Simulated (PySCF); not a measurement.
# C5MnN5 (-3): ligand-field states, spin distribution, part 2 of 2

PySCF 2.14.0. Atoms count from 0. Earlier steps stand in the parts before.

## (7) Spin distribution: unrestricted DFT, spin states

What the job is given:

```
{"job": {"kind": "spin", "xc": "PBE0"}, "charge": -3, "metal": "Mn", "open_shell": "d5"}
Mn     0.000000     0.000000     0.000000
C     -0.003462    -0.012223     2.354781
N      0.004254    -0.039999     3.525710
C     -0.003719    -0.006865    -2.354348
N     -0.021076    -0.011689    -3.525498
C     -1.105413    -1.916532    -0.002521
N     -1.685656    -2.932011    -0.010125
C      2.215947    -0.004688    -0.005193
N      3.385247    -0.020817    -0.029124
C     -1.110619     1.916116    -0.008342
N     -1.700797     2.925863    -0.022947
```

With the program's defaults for keys left out, this is: unrestricted DFT energies of the spin multiplicities at one geometry, beside CASSCF and NEVPT2 of the metal shell.

Output:

```text
multiplicity 6
final grid: 124256 points
cycle   1  E = -1622.3615714854  dE = -4.277e-02  |g| = 9.288e-02  |ddm| = 5.695e-01
cycle   2  E = -1622.3543843865  dE =  7.187e-03  |g| = 1.767e-01  |ddm| = 2.688e-01
cycle   3  E = -1622.3662636167  dE = -1.188e-02  |g| = 2.586e-02  |ddm| = 1.311e-01
cycle   4  E = -1622.3665643216  dE = -3.007e-04  |g| = 7.971e-03  |ddm| = 2.635e-02
cycle   5  E = -1622.3665968391  dE = -3.252e-05  |g| = 5.309e-03  |ddm| = 8.962e-03
cycle   6  E = -1622.3666099430  dE = -1.310e-05  |g| = 1.130e-03  |ddm| = 5.145e-03
cycle   7  E = -1622.3666127395  dE = -2.796e-06  |g| = 5.978e-04  |ddm| = 2.649e-03
cycle   8  E = -1622.3666138667  dE = -1.127e-06  |g| = 6.166e-04  |ddm| = 2.318e-03
cycle   9  E = -1622.3666141457  dE = -2.790e-07  |g| = 1.594e-04  |ddm| = 7.960e-04
converged SCF energy = -1622.3666141457
multiplicity 4
final grid: 124256 points
cycle   1  E = -1622.3092431127  dE = -6.670e-02  |g| = 1.164e-01  |ddm| = 6.379e-01
cycle   2  E = -1622.2828219278  dE =  2.642e-02  |g| = 3.243e-01  |ddm| = 3.253e-01
cycle   3  E = -1622.3176682871  dE = -3.485e-02  |g| = 3.009e-02  |ddm| = 1.793e-01
cycle   4  E = -1622.3180997490  dE = -4.315e-04  |g| = 2.503e-02  |ddm| = 4.295e-02
cycle   5  E = -1622.3183625205  dE = -2.628e-04  |g| = 1.061e-02  |ddm| = 2.060e-02
cycle   6  E = -1622.3184912570  dE = -1.287e-04  |g| = 4.173e-03  |ddm| = 1.976e-02
cycle   7  E = -1622.3185230880  dE = -3.183e-05  |g| = 1.941e-03  |ddm| = 1.066e-02
cycle   8  E = -1622.3185313083  dE = -8.220e-06  |g| = 1.716e-03  |ddm| = 5.503e-03
cycle   9  E = -1622.3185369528  dE = -5.645e-06  |g| = 6.061e-04  |ddm| = 5.599e-03
cycle  10  E = -1622.3185380381  dE = -1.085e-06  |g| = 3.031e-04  |ddm| = 2.714e-03
cycle  11  E = -1622.3185382187  dE = -1.807e-07  |g| = 2.451e-04  |ddm| = 9.389e-04
converged SCF energy = -1622.3185382187
multiplicity 2
final grid: 124256 points
cycle   1  E = -1622.2546050765  dE = -7.105e-02  |g| = 7.959e-02  |ddm| = 6.154e-01
cycle   2  E = -1622.2481282721  dE =  6.477e-03  |g| = 1.790e-01  |ddm| = 2.461e-01
cycle   3  E = -1622.2601403509  dE = -1.201e-02  |g| = 4.068e-02  |ddm| = 1.158e-01
cycle   4  E = -1622.2605477577  dE = -4.074e-04  |g| = 3.268e-02  |ddm| = 4.113e-02
cycle   5  E = -1622.2608723377  dE = -3.246e-04  |g| = 8.200e-03  |ddm| = 1.738e-02
cycle   6  E = -1622.2609184016  dE = -4.606e-05  |g| = 2.177e-03  |ddm| = 1.105e-02
cycle   7  E = -1622.2609218939  dE = -3.492e-06  |g| = 9.953e-04  |ddm| = 3.037e-03
cycle   8  E = -1622.2609226789  dE = -7.851e-07  |g| = 5.533e-04  |ddm| = 1.122e-03
converged SCF energy = -1622.2609226789
```

Wall time 65 s (1 thread of Arm Neoverse V2, shared host); peak memory 1 GiB.

## (8) Ligand-field states: state-averaged CASSCF (basis x2c-TZVPall) in water

The job, as its differences from that of step 7:

```diff
@@ -1,2 +1,2 @@
-{"job": {"kind": "spin", "xc": "PBE0"}, "charge": -3, "metal": "Mn", "open_shell": "d5"}
+{"job": {"kind": "lf", "basis": "x2c-TZVPall", "nevpt": true, "solvent": "water"}, "charge": -3, "metal": "Mn", "open_shell": "d5"}
 Mn     0.000000     0.000000     0.000000
```

With the program's defaults for keys left out, this is: state-averaged CASSCF of the metal d shell, SC-NEVPT2 on the averaged canonical orbitals, state-interaction spin-orbit coupling.

Output:

```text
basis functions 358, electrons 93, active (5e, 5o)
stage 1: DIIS on the effective Fock matrix, level shift 0.30
cycle   1  E = -1609.3795712797  dE = -1.609e+03  max|g| = 3.478e+00
cycle   2  E = -1616.4517025948  dE = -7.072e+00  max|g| = 2.087e+00
cycle   3  E = -1617.3944929740  dE = -9.428e-01  max|g| = 1.485e+00
cycle   4  E = -1619.3262303431  dE = -1.932e+00  max|g| = 2.997e-01
cycle   5  E = -1619.5290763452  dE = -2.028e-01  max|g| = 1.055e-01
cycle   6  E = -1619.5693051489  dE = -4.023e-02  max|g| = 4.781e-02
cycle   7  E = -1619.5768058195  dE = -7.501e-03  max|g| = 2.580e-02
cycle   8  E = -1619.5790853603  dE = -2.280e-03  max|g| = 1.030e-02
cycle   9  E = -1619.5793883797  dE = -3.030e-04  max|g| = 5.598e-03
cycle  10  E = -1619.5794679653  dE = -7.959e-05  max|g| = 4.892e-03
cycle  11  E = -1619.5795063970  dE = -3.843e-05  max|g| = 5.003e-03
cycle  12  E = -1619.5795253626  dE = -1.897e-05  max|g| = 4.065e-03
cycle  13  E = -1619.5795348500  dE = -9.487e-06  max|g| = 3.072e-03
cycle  14  E = -1619.5795383122  dE = -3.462e-06  max|g| = 2.958e-03
cycle  15  E = -1619.5795413706  dE = -3.058e-06  max|g| = 2.381e-03
cycle  16  E = -1619.5795436488  dE = -2.278e-06  max|g| = 1.979e-03
cycle  17  E = -1619.5795451861  dE = -1.537e-06  max|g| = 1.652e-03
cycle  18  E = -1619.5795464196  dE = -1.233e-06  max|g| = 1.424e-03
cycle  19  E = -1619.5795468721  dE = -4.525e-07  max|g| = 1.306e-03
cycle  20  E = -1619.5795472354  dE = -3.633e-07  max|g| = 1.112e-03
cycle  21  E = -1619.5795475849  dE = -3.495e-07  max|g| = 1.006e-03
cycle  22  E = -1619.5795478327  dE = -2.478e-07  max|g| = 9.127e-04
cycle  23  E = -1619.5795481059  dE = -2.732e-07  max|g| = 8.214e-04
cycle  24  E = -1619.5795483595  dE = -2.536e-07  max|g| = 6.948e-04
cycle  25  E = -1619.5795484261  dE = -6.661e-08  max|g| = 6.843e-04
cycle  26  E = -1619.5795483878  dE =  3.833e-08  max|g| = 6.849e-04
cycle  27  E = -1619.5795483660  dE =  2.180e-08  max|g| = 6.319e-04
cycle  28  E = -1619.5795482989  dE =  6.715e-08  max|g| = 6.083e-04
cycle  29  E = -1619.5795482380  dE =  6.084e-08  max|g| = 5.845e-04
cycle  30  E = -1619.5795482414  dE = -3.350e-09  max|g| = 6.292e-04
cycle  31  E = -1619.5795480723  dE =  1.691e-07  max|g| = 8.663e-04
cycle  32  E = -1619.5795477594  dE =  3.129e-07  max|g| = 1.152e-03
stage 2: quasi-Newton rotations from the point of smallest gradient
cycle  34  E = -1619.5795488917  dE = -6.537e-07  max|g| = 8.676e-05
cycle  35  E = -1619.5795489133  dE = -2.158e-08  max|g| = 2.804e-05
cycle  36  E = -1619.5795489150  dE = -1.647e-09  max|g| = 1.223e-05
cycle  37  E = -1619.5795489154  dE = -4.852e-10  max|g| = 5.368e-06
converged average energy = -1619.5795489154

 mult deg   label        CASSCF/cm-1   NEVPT2/cm-1
   6   1   6S                  0.0           0.0
   4   1   4G              22885.4       17019.3
   4   1   4G              22897.0       17034.2
   4   1   4G              27917.6       23930.9
   4   1   4G              27925.0       23946.4
   4   1   4G              28801.9       25826.8
   4   1   4G              29072.0       26101.9
   4   1   4G              29107.6       26263.0
   4   1   4G              29109.0       26264.1
   4   1   4G              29222.2       26468.2
   2   1   2I              35006.4       28013.3
   2   1   2I              35027.8       28042.7
   4   1   4P              33784.7       29164.4
   4   1   4D              34733.0       29222.1
   4   1   4D              34740.0       29229.0
   2   1   2I              35725.1       29561.0
   2   1   2I              35725.5       29561.7
   4   1   4D              35357.4       30258.1
   4   1   4D              35362.8       30262.7
   2   1   2I              37077.7       31150.7
   2   1   2I              37284.4       31320.7
   4   1   4D              36128.0       31413.6
   2   1   2I              37797.4       31537.0
   2   1   2I              37812.2       31552.7
   2   1   2D              40180.1       32738.1
   2   1   2D              40186.5       32742.3
   4   1   4P              38670.5       35557.8
   4   1   4P              38689.5       35586.2
   2   1   2I              40975.8       37183.8
   2   1   2I              40976.0       37187.9
   2   1   2I              40951.2       37420.9
   2   1   2D              44581.5       38558.1
   2   1   2D              44588.5       38577.0
   2   1   2I              41715.0       38589.9
   2   1   2I              41716.2       38590.3
   2   1   2F              46537.7       38890.9
   2   1   2D              46921.0       40652.2
   2   1   2F              47466.6       40982.8
   2   1   2F              47489.1       41018.1
   2   1   2H              47918.4       41213.0
   2   1   2H              47917.5       41213.1
   2   1   2F              47508.4       41627.3
   2   1   2F              47479.5       41685.7
   4   1   4F              48992.8       42392.9
   4   1   4F              49060.1       42626.6
   4   1   4F              49138.2       42736.3
   2   1   2G              49133.7       43290.0
   2   1   2G              49153.3       43312.0
   2   1   2H              50077.9       44316.6
   2   1   2H              51042.1       45255.3
   2   1   2H              51151.7       45471.9
   2   1   2G              52369.2       46059.0
   2   1   2G              52685.6       46322.5
   2   1   2G              52696.6       46331.7
   4   1   4F              51718.3       46791.6
   4   1   4F              51735.7       46815.7
   4   1   4F              52411.0       47452.0
   4   1   4F              52434.2       47483.4
   2   1   2G              53692.4       47483.7
   2   1   2G              53711.2       47500.5

spin-orbit levels / cm-1
      0.00  x2  6S 1.00
      1.21  x2  6S 1.00
      1.82  x2  6S 1.00
  16944.26  x2  4G 0.54 4G 0.46
  16991.73  x2  4G 0.62 4G 0.38
  17053.35  x2  4G 0.62 4G 0.38
  17120.73  x2  4G 0.54 4G 0.46
  23825.49  x2  4G 0.53 4G 0.46
  23899.38  x2  4G 0.60 4G 0.40
  23973.91  x2  4G 0.60 4G 0.40
  24045.88  x2  4G 0.53 4G 0.46
  25796.64  x2  4G 0.95 4G 0.03
  25823.22  x2  4G 0.99
  26089.35  x2  4G 0.94 4G 0.04
  26099.04  x2  4G 0.98
  26241.75  x2  4G 0.57 4G 0.42
  26248.99  x2  4G 0.57 4G 0.42
  26264.93  x2  4G 0.62 4G 0.36
  26269.14  x2  4G 0.62 4G 0.36
  26465.08  x2  4G 1.00
  26467.02  x2  4G 1.00
  27834.16  x2  2I 0.52 2I 0.45
  28256.77  x2  2I 0.52 2I 0.46
  29033.27  x2  4P 0.89 4D 0.05 4D 0.05
  29042.55  x2  4P 0.92
  29133.21  x2  4D 0.52 4D 0.48
  29177.86  x2  4D 0.54 4D 0.44
  29241.56  x2  4D 0.54 4D 0.43
  29316.98  x2  4D 0.51 4D 0.47
  29462.17  x2  2I 0.50 2I 0.49
```

Wall time 84 s (1 thread of Arm Neoverse V2, shared host); peak memory 1.6 GiB.

In short:

```tsv
quantity	value
spin-orbit constant ζ	301 cm⁻¹
```

Powder susceptibility:

```tsv
T (K)	χT (cm³ K/mol)	μ(eff)
2	4.311	5.87
20	4.385	5.92
100	4.386	5.92
300	4.386	5.92
```

## (9) Ligand-field states: state-averaged CASSCF (avg hs) in water

The job, as its differences from that of step 8:

```diff
@@ -1,2 +1,2 @@
-{"job": {"kind": "lf", "basis": "x2c-TZVPall", "nevpt": true, "solvent": "water"}, "charge": -3, "metal": "Mn", "open_shell": "d5"}
+{"job": {"kind": "lf", "basis": {"metal": "x2c-TZVPall", "ligand": "x2c-SVPall"}, "nevpt": true, "solvent": "water", "avg": "hs"}, "charge": -3, "metal": "Mn", "open_shell": "d5"}
 Mn     0.000000     0.000000     0.000000
```

Level: state-averaged CASSCF of the metal d shell, SC-NEVPT2 on the averaged canonical orbitals, state-interaction spin-orbit coupling.

Output:

```text
basis functions 188, electrons 93, active (5e, 5o)
stage 1: DIIS on the effective Fock matrix, level shift 0.30
cycle   1  E = -1610.7627765993  dE = -1.611e+03  max|g| = 3.703e+00
cycle   2  E = -1617.0871565548  dE = -6.324e+00  max|g| = 1.855e+00
cycle   3  E = -1618.6432674429  dE = -1.556e+00  max|g| = 1.267e+00
cycle   4  E = -1619.1483783938  dE = -5.051e-01  max|g| = 1.752e-01
cycle   5  E = -1619.1966231926  dE = -4.824e-02  max|g| = 1.098e-01
cycle   6  E = -1619.2226793292  dE = -2.606e-02  max|g| = 6.778e-02
cycle   7  E = -1619.2319117383  dE = -9.232e-03  max|g| = 3.223e-02
cycle   8  E = -1619.2316937263  dE =  2.180e-04  max|g| = 5.219e-02
cycle   9  E = -1619.2304778779  dE =  1.216e-03  max|g| = 6.798e-02
cycle  10  E = -1619.2261577788  dE =  4.320e-03  max|g| = 9.581e-02
cycle  11  E = -1619.2172261071  dE =  8.932e-03  max|g| = 1.392e-01
cycle  12  E = -1619.1967391296  dE =  2.049e-02  max|g| = 2.072e-01
cycle  13  E = -1619.1528170141  dE =  4.392e-02  max|g| = 3.048e-01
cycle  14  E = -1619.0626074686  dE =  9.021e-02  max|g| = 4.212e-01
cycle  15  E = -1618.8367245040  dE =  2.259e-01  max|g| = 6.180e-01
stage 2: quasi-Newton rotations from the point of smallest gradient
cycle  17  E = -1619.2346937475  dE = -2.782e-03  max|g| = 1.474e-02
cycle  18  E = -1619.2352271390  dE = -5.334e-04  max|g| = 6.524e-03
cycle  19  E = -1619.2352989807  dE = -7.184e-05  max|g| = 1.623e-03
cycle  20  E = -1619.2353051108  dE = -6.130e-06  max|g| = 1.495e-03
cycle  21  E = -1619.2353069578  dE = -1.847e-06  max|g| = 2.225e-04
cycle  22  E = -1619.2353071954  dE = -2.377e-07  max|g| = 1.423e-04
cycle  23  E = -1619.2353072663  dE = -7.088e-08  max|g| = 5.153e-05
cycle  24  E = -1619.2353072799  dE = -1.363e-08  max|g| = 1.837e-05
cycle  25  E = -1619.2353072815  dE = -1.570e-09  max|g| = 8.630e-06
converged average energy = -1619.2353072815

 mult deg   label        CASSCF/cm-1   NEVPT2/cm-1
   6   1   6S                  0.0           0.0
   4   1   4G              24346.4       18413.0
   4   1   4G              24358.1       18426.6
   4   1   4G              29348.9       24800.8
   4   1   4G              29355.9       24813.3
   4   1   4G              30189.2       26355.9
   4   1   4G              30414.1       26617.3
   4   1   4G              30507.0       26750.3
   4   1   4G              30508.1       26751.5
   4   1   4G              30671.5       26977.1
   4   1   4P              35351.8       29582.6
   2   1   2I              37109.4       29898.8
   2   1   2I              37128.6       29924.5
   4   1   4D              36434.9       29935.9
   4   1   4D              36441.8       29942.8
   4   1   4D              37063.0       30937.3
   4   1   4D              37068.6       30941.3
   2   1   2I              37775.2       31284.3
   2   1   2I              37775.6       31284.9
   4   1   4D              37943.0       31968.9
   2   1   2I              39182.2       32718.7
   2   1   2I              39360.8       32900.3
   2   1   2I              39889.6       33102.1
   2   1   2I              39904.4       33117.1
   2   1   2D              42381.5       34216.1
   2   1   2D              42388.6       34220.9
   4   1   4P              40284.9       35556.4
   4   1   4P              40303.5       35582.1
   2   1   2I              43008.0       38143.3
   2   1   2I              43008.2       38143.7
   2   1   2I              42942.7       38295.6
   2   1   2I              43639.8       39285.9
   2   1   2I              43640.6       39286.8
   2   1   2D              46789.1       39455.1
   2   1   2D              46795.3       39470.4
   2   1   2F              48888.2       40014.6
   2   1   2D              49141.8       41398.9
   2   1   2F              49803.0       42090.8
   2   1   2F              49823.4       42121.4
   2   1   2H              50306.4       42402.4
   2   1   2H              50307.1       42402.8
   2   1   2F              49834.8       42537.0
   2   1   2F              49807.8       42560.9
   4   1   4F              51195.4       42975.9
   4   1   4F              51310.7       43150.4
   4   1   4F              51381.0       43259.8
   2   1   2G              51508.1       44095.2
   2   1   2G              51527.3       44115.6
   2   1   2H              52519.5       45204.3
   2   1   2H              53459.2       46103.1
   2   1   2H              53551.1       46290.9
   4   1   4F              53950.2       46910.8
   4   1   4F              53966.6       46932.1
   2   1   2G              54928.1       46963.6
   2   1   2G              55182.6       47106.2
   2   1   2G              55192.8       47115.4
   4   1   4F              54867.0       47756.8
   4   1   4F              54887.3       47784.3
   2   1   2G              56220.6       48308.6
   2   1   2G              56239.4       48325.6

spin-orbit levels / cm-1
      0.00  x2  6S 1.00
      1.03  x2  6S 1.00
      1.55  x2  6S 1.00
  18334.99  x2  4G 0.54 4G 0.46
  18382.69  x2  4G 0.61 4G 0.39
  18445.01  x2  4G 0.61 4G 0.39
  18514.03  x2  4G 0.54 4G 0.46
  24695.42  x2  4G 0.53 4G 0.47
  24767.53  x2  4G 0.58 4G 0.41
  24840.25  x2  4G 0.58 4G 0.41
  24912.04  x2  4G 0.53 4G 0.47
  26337.00  x2  4G 0.96
  26354.58  x2  4G 0.99
  26611.44  x2  4G 0.95
  26616.09  x2  4G 0.97
  26731.50  x2  4G 0.55 4G 0.43
  26742.48  x2  4G 0.56 4G 0.44
  26753.25  x2  4G 0.60 4G 0.38
  26758.60  x2  4G 0.60 4G 0.38
  26973.91  x2  4G 1.00
  26976.53  x2  4G 1.00
  29465.33  x2  4P 0.91
  29467.02  x2  4P 0.92 4D 0.03 4D 0.03
  29691.79  x2  2I 0.49 2I 0.44 4P 0.03
  29841.17  x2  4D 0.52 4D 0.48
  29877.12  x2  4D 0.53 4D 0.44
  29954.81  x2  4D 0.52 4D 0.43
  30033.50  x2  4D 0.51 4D 0.47
  30125.60  x2  2I 0.49 2I 0.44
  30850.64  x2  4D 0.50 4D 0.48
```

Run time: 19 s. Hardware: 1 thread of Arm Neoverse V2, shared host; peak memory 0.89 GiB.

From this job:

```tsv
quantity	value
spin-orbit constant ζ	312 cm⁻¹
```

Powder susceptibility:

```tsv
T (K)	χT (cm³ K/mol)	μ(eff)
2	4.331	5.88
20	4.385	5.92
100	4.386	5.92
300	4.386	5.92
```

## (10) Ligand field across the series

From the NEVPT2 states (cm⁻¹; the spread is that of the fitted one-electron ligand-field levels):

```tsv
step	setting	ground state	next state	orbital spread	Racah B	ζ	μ(eff), 300 K
3	as given	6S	4G at 16824	10124	857	301	5.92
8	basis x2c-TZVPall	6S	4G at 17019	9847	855	301	5.92
9	avg hs	6S	4G at 18413	9291	857	312	5.92
```

## (11) Results

This closing draws on all 2 parts.

| quantity | value |
| --- | --- |
| rotational constants (main isotopes) | 0.77, 0.63, 0.62 GHz |
| spin-orbit constant ζ (step 3, state-averaged CASSCF in water) | 301 cm⁻¹ |
| ground multiplicity, μ(eff) at 300 K (step 3, 5 donors at 2.21 to 2.35 Å) | 6, 5.92 μB |
| ground multiplicity, μ(eff) at 300 K (step 8, 5 donors at 2.21 to 2.35 Å) | 6, 5.92 μB |
| ground multiplicity, μ(eff) at 300 K (step 9, 5 donors at 2.21 to 2.35 Å) | 6, 5.92 μB |

In words: Over 5 steps the energy fell by 0.355 eV; of the close pairs, Mn0–C1 changed most, 2.159 to 2.355 Å. No frequency check was run at this level, so the end point may be a saddle. The spread of the ligand-field levels runs from 9291 cm⁻¹ (avg hs) to 10124 cm⁻¹ (as given); μ(eff) at 300 K: 5.92 μB.
